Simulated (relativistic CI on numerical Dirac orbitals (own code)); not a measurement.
# Ions with 82 electrons, Hs²⁶⁺ to Fl³²⁺: levels along an isoelectronic sequence

How do the lowest levels of 82-electron ions move as Z rises from 108 to 114? Each ion is run with the same configurations.

Method: Dirac-Coulomb-Breit CI, KLI orbitals optimised for each configuration, model QED (radiative potential, 1s self-energy scaled to tabulated hydrogen-like ionisation energies). Code: relativistic CI on numerical Dirac orbitals (own code) version 2.

## Step 1: The system

```
electrons      : 82
ions           : Hs²⁶⁺, Mt²⁷⁺, Ds²⁸⁺, Rg²⁹⁺, Cn³⁰⁺, Fl³²⁺
configurations : [Xe] 4f14 5d10 6s2 6p2; [Xe] 4f14 5d10 5f2 6s2; [Xe] 4f14 5d10 5f 6s2 6p; [Xe] 4f14 5d10 6s 6p3; [Xe] 4f14 5d10 6s2 6p 6d; [Xe] 4f14 5d10 5f2 6s 6p; [Xe] 4f14 5d10 6p4
```

## Step 2: Hs²⁶⁺ (Z = 108)

Settings of the run:

```ini
atom Hs  Z=108  charge=26  electrons=82
nucleus A=269  rms_radius_fm=5.9666
hamiltonian dirac-coulomb  breit=on  qed=on  c_scale=1
orbitals kli  potential=per-configuration
slater_scale 1
correlation none
mixing on
configurations
  [Xe] 4f14 5d10 6s2 6p2
  [Xe] 4f14 5d10 5f2 6s2
  [Xe] 4f14 5d10 5f 6s2 6p
  [Xe] 4f14 5d10 6s 6p3
  [Xe] 4f14 5d10 6s2 6p 6d
  [Xe] 4f14 5d10 5f2 6s 6p
  [Xe] 4f14 5d10 6p4
end
```

Main fields of the result record, rounded:

```text
status: converged
levels [i, E_cm, J2, conf, term, w_term, jj, w_jj, g, tau_s]:
  - [0, 0, 8, "6s2 5f2", "3H", 0.814, "5f5/2^2", 0.9934, 0.8385, "-"]
  - [1, 15904.423, 4, "6s2 5f2", "3F", 0.7365, "5f5/2^2", 0.9569, 0.7649, 195.4]
  - [2, 48766.658, 10, "6s2 5f2", "3H", 1, "5f5/2 5f7/2", 1, 1.031, 0.0004013]
  - [3, 57302.962, 8, "6s2 5f2", "1G", 0.4474, "5f5/2 5f7/2", 0.9931, 1.065, 0.001154]
  - [4, 58170.868, 6, "6s2 5f2", "3F", 0.9997, "5f5/2 5f7/2", 0.9997, 1.081, 0.0006601]
  - [5, 59628.012, 0, "6s2 5f2", "3P", 0.794, "5f5/2^2", 0.9414, "-", 0.3406]
  - [6, 76806.623, 12, "6s2 5f2", "3H", 0.5616, "5f5/2 5f7/2", 0.8033, 1.091, 0.003594]
  - [7, 81388.119, 4, "6s2 5f2", "3P", 0.472, "5f5/2 5f7/2", 0.9364, 1.165, 0.000601]
  - [8, 92677.815, 2, "6s2 5f2", "3P", 1, "5f5/2 5f7/2", 1, 1.499, 0.001236]
  - [9, 110182.95, 8, "6s2 5f2", "3F", 0.588, "5f7/2^2", 0.9994, 1.139, 0.0003009]
  - [10, 113011.91, 12, "6s2 5f2", "1I", 0.5616, "5f7/2^2", 0.8033, 1.071, 0.0003367]
  - [11, 136140.79, 4, "6s2 5f2", "3P", 0.5008, "5f7/2^2", 0.9747, 1.229, 0.0002755]
  - [12, 184814.77, 0, "6s2 5f2", "1S", 0.7931, "5f7/2^2", 0.9415, "-", 0.000114]
  - [13, 298370.03, 8, "6s 6p 5f2", "5I*", 0.5352, "6s 6p1/2 5f5/2^2", 0.9832, 0.7328, 1.097e-09]
  - [14, 317308.37, 4, "6s 6p 5f2", "5G*", 0.4901, "6s 6p1/2 5f5/2^2", 0.9391, 0.6142, 2.006e-09]
  - [15, 328956.83, 10, "6s 6p 5f2", "5I*", 0.368, "6s 6p1/2 5f5/2^2", 0.8919, 0.9555, 1.176e-10]
  - [16, 338914.14, 6, "6s 6p 5f2", "3G*", 0.4093, "6s 6p1/2 5f5/2^2", 0.9635, 0.6914, 1.028e-10]
  - [17, 342064.88, 8, "6s 6p 5f2", "3G*", 0.2531, "6s 6p1/2 5f5/2^2", 0.9529, 0.98, 1.046e-10]
  - [18, 342418.05, 6, "6s2 6p 5f", "3G", 0.7231, "6p1/2 5f5/2", 0.9997, 0.825, 2.112e-05]
  - [19, 347464.34, 6, "6s 6p 5f2", "5G*", 0.4497, "6s 6p1/2 5f5/2^2", 0.7516, 0.9756, 1.264e-10]
  - "... 20 more rows left out ..."
lines, the strongest and those to the lowest levels [upper, lower, type, S_au, A_per_s, branching]:
  - [2, 0, "M1", 8.762, 2492, 1]
  - [3, 0, "M1", 1.53, 862.9, 0.9959]
  - [4, 1, "M1", 4.898, 1425, 0.9408]
  - [6, 2, "M1", 6.074, 277.8, 0.9985]
  - [7, 1, "M1", 1.037, 1570, 0.9438]
  - [10, 2, "M1", 4.728, 2601, 0.8759]
  - [18, 0, "E2", 0.5493, 4.137e+04, 0.8737]
  - [18, 1, "E2", 0.09185, 5453, 0.1152]
  - [22, 0, "E2", 0.2971, 3.784e+04, 0.4934]
  - [22, 1, "E2", 0.3268, 3.311e+04, 0.4317]
n_levels_all: 195
total_energy [Ha]: -42461.868502
configurations [conf, odd, states, E_av_cm, breit_Ha, qed_Ha, corr_Ha]:
  - ["6s2 6p2", 0, 15, 1.40412e+06, 68.92, 49.65, "-"]
  - ["6s2 5f2", 0, 91, 72717.4, 68.87, 49.64, "-"]
  - ["6s2 6p 5f", 0, 84, 726404, 68.89, 49.65, "-"]
  - ["6s 6p3", 1, 40, 2.11966e+06, 68.92, 49.64, "-"]
  - ["6s2 6p 6d", 1, 60, 2.18818e+06, 68.91, 49.65, "-"]
  - ["6s 6p 5f2", 1, 1092, 748403, 68.87, 49.62, "-"]
  - ["6p4", 0, 15, 2.87402e+06, 68.92, 49.62, "-"]
```

Wall time 0.76 s (1 thread, shared host).

## Step 3: Mt²⁷⁺ (Z = 109)

Settings: those of step 2 with these lines changed.

```diff
@@ -1,3 +1,3 @@
-atom Hs  Z=108  charge=26  electrons=82
-nucleus A=269  rms_radius_fm=5.9666
+atom Mt  Z=109  charge=27  electrons=82
+nucleus A=277  rms_radius_fm=6.0196
 hamiltonian dirac-coulomb  breit=on  qed=on  c_scale=1
```

Results of the run:

```text
status: converged
levels [i, E_cm, J2, conf, term, w_term, jj, w_jj, g, tau_s]:
  - [0, 0, 8, "6s2 5f2", "3H", 0.8112, "5f5/2^2", 0.994, 0.8391, "-"]
  - [1, 16424.669, 4, "6s2 5f2", "3F", 0.7291, "5f5/2^2", 0.9606, 0.7681, 181.6]
  - [2, 52898.841, 10, "6s2 5f2", "3H", 1, "5f5/2 5f7/2", 1, 1.031, 0.0003156]
  - [3, 61411.158, 0, "6s2 5f2", "3P", 0.7858, "5f5/2^2", 0.9461, "-", 0.3212]
  - [4, 61656.632, 8, "6s2 5f2", "1G", 0.4457, "5f5/2 5f7/2", 0.9937, 1.064, 0.000914]
  - [5, 62544.894, 6, "6s2 5f2", "3F", 0.9997, "5f5/2 5f7/2", 0.9997, 1.081, 0.0005138]
  - [6, 82149.597, 12, "6s2 5f2", "3H", 0.531, "5f5/2 5f7/2", 0.8271, 1.086, 0.003347]
  - [7, 86252.664, 4, "6s2 5f2", "3P", 0.4773, "5f5/2 5f7/2", 0.942, 1.166, 0.0004837]
  - [8, 97867.039, 2, "6s2 5f2", "3P", 1, "5f5/2 5f7/2", 1, 1.499, 0.0009493]
  - [9, 118790.03, 8, "6s2 5f2", "3F", 0.5883, "5f7/2^2", 0.9995, 1.139, 0.0002384]
  - [10, 121113.18, 12, "6s2 5f2", "1I", 0.531, "5f7/2^2", 0.8271, 1.076, 0.0002635]
  - [11, 145304.84, 4, "6s2 5f2", "3P", 0.4938, "5f7/2^2", 0.9771, 1.224, 0.0002188]
  - [12, 194947.59, 0, "6s2 5f2", "1S", 0.7851, "5f7/2^2", 0.9462, "-", 9.389e-05]
  - [13, 309417.35, 8, "6s 6p 5f2", "5I*", 0.5312, "6s 6p1/2 5f5/2^2", 0.9846, 0.7343, 1.031e-09]
  - "... 26 more rows left out ..."
n_levels_all: 195
total_energy [Ha]: -43519.442993
configurations [conf, odd, states, E_av_cm, breit_Ha, qed_Ha, corr_Ha]:
  - ["6s2 6p2", 0, 15, 1.53637e+06, 71.47, 51.44, "-"]
  - ["6s2 5f2", 0, 91, 77849.3, 71.41, 51.42, "-"]
  - ["6s2 6p 5f", 0, 84, 794745, 71.44, 51.43, "-"]
  - ["6s 6p3", 1, 40, 2.29264e+06, 71.47, 51.42, "-"]
  - ["6s2 6p 6d", 1, 60, 2.35725e+06, 71.45, 51.43, "-"]
  - ["6s 6p 5f2", 1, 1092, 793409, 71.41, 51.4, "-"]
  - ["6p4", 0, 15, 3.08846e+06, 71.47, 51.4, "-"]
```

Run time: 0.75 s. Hardware: 1 thread, shared host.

## Step 4: Ds²⁸⁺ (Z = 110)

Settings: those of step 3 with these lines changed.

```diff
@@ -1,3 +1,3 @@
-atom Mt  Z=109  charge=27  electrons=82
-nucleus A=277  rms_radius_fm=6.0196
+atom Ds  Z=110  charge=28  electrons=82
+nucleus A=282  rms_radius_fm=6.0522
 hamiltonian dirac-coulomb  breit=on  qed=on  c_scale=1
```

Results of the run:

```text
status: converged
levels [i, E_cm, J2, conf, term, w_term, jj, w_jj, g, tau_s]:
  - [0, 0, 8, "6s2 5f2", "3H", 0.8085, "5f5/2^2", 0.9945, 0.8396, "-"]
  - [1, 16936.623, 4, "6s2 5f2", "3F", 0.722, "5f5/2^2", 0.9638, 0.7712, 169.8]
  - [2, 57238.457, 10, "6s2 5f2", "3H", 1, "5f5/2 5f7/2", 1, 1.03, 0.00025]
  - [3, 63175.614, 0, "6s2 5f2", "3P", 0.7779, "5f5/2^2", 0.9504, "-", 0.3041]
  - [4, 66210.952, 8, "6s2 5f2", "1G", 0.4441, "5f5/2 5f7/2", 0.9943, 1.063, 0.0007287]
  - [5, 67123.119, 6, "6s2 5f2", "3F", 0.9998, "5f5/2 5f7/2", 0.9998, 1.081, 0.000403]
  - [6, 87662.883, 12, "6s2 5f2", "3H", 0.5025, "5f5/2 5f7/2", 0.8481, 1.081, 0.003141]
  - [7, 91317.446, 4, "6s2 5f2", "3P", 0.4821, "5f5/2 5f7/2", 0.9469, 1.167, 0.0003912]
  - [8, 103256.03, 2, "6s2 5f2", "3P", 1, "5f5/2 5f7/2", 1, 1.498, 0.000735]
  - [9, 127807.03, 8, "6s2 5f2", "3F", 0.5887, "5f7/2^2", 0.9995, 1.139, 0.0001901]
  - [10, 129655.52, 12, "6s2 5f2", "1I", 0.5025, "5f7/2^2", 0.8481, 1.08, 0.0002079]
  - [11, 154873.93, 4, "6s2 5f2", "3P", 0.4874, "5f7/2^2", 0.9792, 1.22, 0.0001749]
  - [12, 205469.83, 0, "6s2 5f2", "1S", 0.7774, "5f7/2^2", 0.9505, "-", 7.766e-05]
  - [13, 320505.42, 8, "6s 6p 5f2", "5I*", 0.5275, "6s 6p1/2 5f5/2^2", 0.9859, 0.7356, 9.702e-10]
  - "... 26 more rows left out ..."
n_levels_all: 195
total_energy [Ha]: -44597.9478
configurations [conf, odd, states, E_av_cm, breit_Ha, qed_Ha, corr_Ha]:
  - ["6s2 6p2", 0, 15, 1.67168e+06, 74.1, 53.25, "-"]
  - ["6s2 5f2", 0, 91, 83214.9, 74.04, 53.24, "-"]
  - ["6s2 6p 5f", 0, 84, 864737, 74.07, 53.25, "-"]
  - ["6s 6p3", 1, 40, 2.47054e+06, 74.1, 53.23, "-"]
  - ["6s2 6p 6d", 1, 60, 2.5305e+06, 74.09, 53.25, "-"]
  - ["6s 6p 5f2", 1, 1092, 840528, 74.04, 53.22, "-"]
  - ["6p4", 0, 15, 3.30969e+06, 74.1, 53.21, "-"]
```

It took 0.75 s on 1 thread, shared host.

## Step 5: Rg²⁹⁺ (Z = 111)

Settings: those of step 4 with these lines changed.

```diff
@@ -1,2 +1,2 @@
-atom Ds  Z=110  charge=28  electrons=82
+atom Rg  Z=111  charge=29  electrons=82
 nucleus A=282  rms_radius_fm=6.0522
```

Results of the run:

```text
status: converged
levels [i, E_cm, J2, conf, term, w_term, jj, w_jj, g, tau_s]:
  - [0, 0, 8, "6s2 5f2", "3H", 0.806, "5f5/2^2", 0.995, 0.84, "-"]
  - [1, 17441.383, 4, "6s2 5f2", "3F", 0.7152, "5f5/2^2", 0.9668, 0.7741, 159.5]
  - [2, 61790.766, 10, "6s2 5f2", "3H", 1, "5f5/2 5f7/2", 1, 1.03, 0.0001993]
  - [3, 64923.1, 0, "6s2 5f2", "3P", 0.7703, "5f5/2^2", 0.9543, "-", 0.2887]
  - [4, 70972.466, 8, "6s2 5f2", "1G", 0.4426, "5f5/2 5f7/2", 0.9948, 1.062, 0.0005846]
  - [5, 71911.388, 6, "6s2 5f2", "3F", 0.9998, "5f5/2 5f7/2", 0.9998, 1.08, 0.0003185]
  - [6, 93353.805, 12, "6s2 5f2", "1I", 0.5237, "5f5/2 5f7/2", 0.8665, 1.076, 0.002967]
  - [7, 96588.798, 4, "6s2 5f2", "3P", 0.4864, "5f5/2 5f7/2", 0.9514, 1.167, 0.0003177]
  - [8, 108850.86, 2, "6s2 5f2", "3P", 1, "5f5/2 5f7/2", 1, 1.498, 0.0005732]
  - [9, 137245.15, 8, "6s2 5f2", "3F", 0.589, "5f7/2^2", 0.9996, 1.139, 0.0001525]
  - [10, 138648.24, 12, "6s2 5f2", "3H", 0.5237, "5f7/2^2", 0.8665, 1.085, 0.0001653]
  - [11, 164860.03, 4, "6s2 5f2", "3P", 0.4815, "5f7/2^2", 0.9811, 1.217, 0.0001407]
  - [12, 216396.61, 0, "6s2 5f2", "1S", 0.7699, "5f7/2^2", 0.9544, "-", 6.452e-05]
  - [13, 331671.63, 8, "6s 6p 5f2", "5I*", 0.5241, "6s 6p1/2 5f5/2^2", 0.9871, 0.7368, 9.145e-10]
  - "... 26 more rows left out ..."
n_levels_all: 195
total_energy [Ha]: -45698.422384
configurations [conf, odd, states, E_av_cm, breit_Ha, qed_Ha, corr_Ha]:
  - ["6s2 6p2", 0, 15, 1.80986e+06, 76.83, 55.11, "-"]
  - ["6s2 5f2", 0, 91, 88820.5, 76.77, 55.1, "-"]
  - ["6s2 6p 5f", 0, 84, 936293, 76.8, 55.11, "-"]
  - ["6s 6p3", 1, 40, 2.65336e+06, 76.83, 55.09, "-"]
  - ["6s2 6p 6d", 1, 60, 2.70781e+06, 76.81, 55.11, "-"]
  - ["6s 6p 5f2", 1, 1092, 889925, 76.77, 55.08, "-"]
  - ["6p4", 0, 15, 3.53787e+06, 76.83, 55.07, "-"]
```

Wall time 0.75 s (1 thread, shared host).

## Step 6: Cn³⁰⁺ (Z = 112)

Settings: those of step 5 with these lines changed.

```diff
@@ -1,3 +1,3 @@
-atom Rg  Z=111  charge=29  electrons=82
-nucleus A=282  rms_radius_fm=6.0522
+atom Cn  Z=112  charge=30  electrons=82
+nucleus A=285  rms_radius_fm=6.0716
 hamiltonian dirac-coulomb  breit=on  qed=on  c_scale=1
```

Results of the run:

```text
status: converged
levels [i, E_cm, J2, conf, term, w_term, jj, w_jj, g, tau_s]:
  - [0, 0, 8, "6s2 5f2", "3H", 0.8036, "5f5/2^2", 0.9954, 0.8405, "-"]
  - [1, 17939.907, 4, "6s2 5f2", "3F", 0.7088, "5f5/2^2", 0.9695, 0.7769, 150.5]
  - [2, 66562.238, 10, "6s2 5f2", "3H", 1, "5f5/2 5f7/2", 1, 1.03, 0.00016]
  - [3, 66655.327, 0, "6s2 5f2", "3P", 0.763, "5f5/2^2", 0.9579, "-", 0.2748]
  - [4, 75948.647, 8, "6s2 5f2", "1G", 0.4411, "5f5/2 5f7/2", 0.9953, 1.061, 0.0004718]
  - [5, 76916.659, 6, "6s2 5f2", "3F", 0.9998, "5f5/2 5f7/2", 0.9998, 1.08, 0.0002534]
  - [6, 99231.356, 12, "6s2 5f2", "1I", 0.5478, "5f5/2 5f7/2", 0.8825, 1.072, 0.002816]
  - [7, 102074.15, 4, "6s2 5f2", "3P", 0.4904, "5f5/2 5f7/2", 0.9554, 1.168, 0.0002592]
  - [8, 114658.83, 2, "6s2 5f2", "3P", 1, "5f5/2 5f7/2", 1, 1.498, 0.0004502]
  - [9, 147117.94, 8, "6s2 5f2", "3F", 0.5894, "5f7/2^2", 0.9996, 1.139, 0.0001231]
  - [10, 148102.64, 12, "6s2 5f2", "3H", 0.5478, "5f7/2^2", 0.8825, 1.088, 0.0001324]
  - [11, 175277.36, 4, "6s2 5f2", "3P", 0.476, "5f7/2^2", 0.9828, 1.213, 0.0001139]
  - [12, 227744.59, 0, "6s2 5f2", "1S", 0.7626, "5f7/2^2", 0.958, "-", 5.383e-05]
  - [13, 342748.54, 8, "6s 6p 5f2", "5I*", 0.521, "6s 6p1/2 5f5/2^2", 0.9881, 0.7379, 8.642e-10]
  - "... 26 more rows left out ..."
n_levels_all: 195
total_energy [Ha]: -46820.170565
configurations [conf, odd, states, E_av_cm, breit_Ha, qed_Ha, corr_Ha]:
  - ["6s2 6p2", 0, 15, 1.95079e+06, 79.65, 56.99, "-"]
  - ["6s2 5f2", 0, 91, 94673.8, 79.58, 56.97, "-"]
  - ["6s2 6p 5f", 0, 84, 1.00935e+06, 79.62, 56.98, "-"]
  - ["6s 6p3", 1, 40, 2.84088e+06, 79.65, 56.97, "-"]
  - ["6s2 6p 6d", 1, 60, 2.88911e+06, 79.63, 56.98, "-"]
  - ["6s 6p 5f2", 1, 1092, 941531, 79.58, 56.95, "-"]
  - ["6p4", 0, 15, 3.7727e+06, 79.65, 56.95, "-"]
```

Wall time 0.74 s (1 thread, shared host).

## Step 7: Fl³²⁺ (Z = 114)

Settings: those of step 6 with these lines changed.

```diff
@@ -1,3 +1,3 @@
-atom Cn  Z=112  charge=30  electrons=82
-nucleus A=285  rms_radius_fm=6.0716
+atom Fl  Z=114  charge=32  electrons=82
+nucleus A=290  rms_radius_fm=6.1036
 hamiltonian dirac-coulomb  breit=on  qed=on  c_scale=1
```

Results of the run:

```text
status: converged
levels [i, E_cm, J2, conf, term, w_term, jj, w_jj, g, tau_s]:
  - [0, 0, 8, "6s2 5f2", "3H", 0.7991, "5f5/2^2", 0.9961, 0.8412, "-"]
  - [1, 18920.533, 4, "6s2 5f2", "3F", 0.6967, "5f5/2^2", 0.9741, 0.7821, 135.5]
  - [2, 70077.99, 0, "6s2 5f2", "3P", 0.7492, "5f5/2^2", 0.9642, "-", 0.2508]
  - [3, 76784.775, 10, "6s2 5f2", "3H", 1, "5f5/2 5f7/2", 1, 1.03, 0.0001048]
  - [4, 86569.554, 8, "6s2 5f2", "1G", 0.4385, "5f5/2 5f7/2", 0.996, 1.06, 0.0003122]
  - [5, 87601.531, 6, "6s2 5f2", "3F", 0.9999, "5f5/2 5f7/2", 0.9999, 1.08, 0.0001634]
  - [6, 111577.87, 12, "6s2 5f2", "1I", 0.5899, "5f5/2 5f7/2", 0.9084, 1.065, 0.002566]
  - [7, 113711.49, 4, "6s2 5f2", "3P", 0.4973, "5f5/2 5f7/2", 0.9623, 1.168, 0.0001747]
  - [8, 126938.58, 2, "6s2 5f2", "3P", 1, "5f5/2 5f7/2", 1, 1.498, 0.0002832]
  - [9, 168213.36, 8, "6s2 5f2", "3F", 0.5901, "5f7/2^2", 0.9997, 1.138, 8.146e-05]
  - [10, 168433.59, 12, "6s2 5f2", "3H", 0.5899, "5f7/2^2", 0.9084, 1.095, 8.656e-05]
  - [11, 197453.04, 4, "6s2 5f2", "3P", 0.4662, "5f7/2^2", 0.9856, 1.207, 7.577e-05]
  - [12, 251758.1, 0, "6s2 5f2", "1S", 0.7489, "5f7/2^2", 0.9643, "-", 3.788e-05]
  - [13, 364715.8, 8, "6s 6p 5f2", "5I*", 0.5155, "6s 6p1/2 5f5/2^2", 0.9899, 0.7397, 7.767e-10]
  - "... 26 more rows left out ..."
n_levels_all: 195
total_energy [Ha]: -49131.78926
configurations [conf, odd, states, E_av_cm, breit_Ha, qed_Ha, corr_Ha]:
  - ["6s2 6p2", 0, 15, 2.2401e+06, 85.59, 60.8, "-"]
  - ["6s2 5f2", 0, 91, 107149, 85.52, 60.77, "-"]
  - ["6s2 6p 5f", 0, 84, 1.15962e+06, 85.55, 60.79, "-"]
  - ["6s 6p3", 1, 40, 3.22991e+06, 85.59, 60.77, "-"]
  - ["6s2 6p 6d", 1, 60, 3.26324e+06, 85.57, 60.79, "-"]
  - ["6s 6p 5f2", 1, 1092, 1.05203e+06, 85.51, 60.75, "-"]
  - ["6p4", 0, 15, 4.26283e+06, 85.59, 60.75, "-"]
```

Wall time 0.73 s (1 thread, shared host).

## Step 8: The sequence in one table

```tsv
ion	lowest level	LS (%)	jj (%)	excitation 1 (cm⁻¹)	excitation 2 (cm⁻¹)	excitation 3 (cm⁻¹)
Hs²⁶⁺	5f2 3H4	81	99	15904.4	48767	57303
Mt²⁷⁺	5f2 3H4	81	99	16424.7	52899	61411
Ds²⁸⁺	5f2 3H4	81	99	16936.6	57238	63176
Rg²⁹⁺	5f2 3H4	81	99	17441.4	61791	64923
Cn³⁰⁺	5f2 3H4	80	100	17939.9	66562	66655
Fl³²⁺	5f2 3H4	80	100	18920.5	70078	76785
```

Levels followed by label (cm⁻¹):

```tsv
Z	5f2 3H4	5f2 [5f5/2^2] J=2	5f2 3H5	5f2 3F3	5f2 3P0	5f2 3P1
108	0.0	15904.4	48767	58171	59628	92678
109	0.0	16424.7	52899	62545	61411	97867
110	0.0	16936.6	57238	67123	63176	103256
111	0.0	17441.4	61791	71911	64923	108851
112	0.0	17939.9	66562	76917	66655	114659
114	0.0	18920.5	76785	87602	70078	126939
```

## Step 9: Outcome

| quantity | value |
| --- | --- |
| lowest level, first ion | 5f2 3H4 |
| lowest level, last ion | 5f2 3H4 |
| changes of the lowest level | none |
| interval 3H4 to 3H5 | 48770 to 76780 cm⁻¹ |
| mean jj purity of the low levels | 95 to 98 % |

In words: The lowest level stays 5f2 3H4 throughout. The fine-structure interval of 5f2 3H grows as about Z to the power 8.4 over this range, steeper than the fourth power of a bare nucleus, since the screened charge grows faster than Z and higher orders in (Zα)² add to it. Only the listed configurations are in the model, so lower levels can be missing.
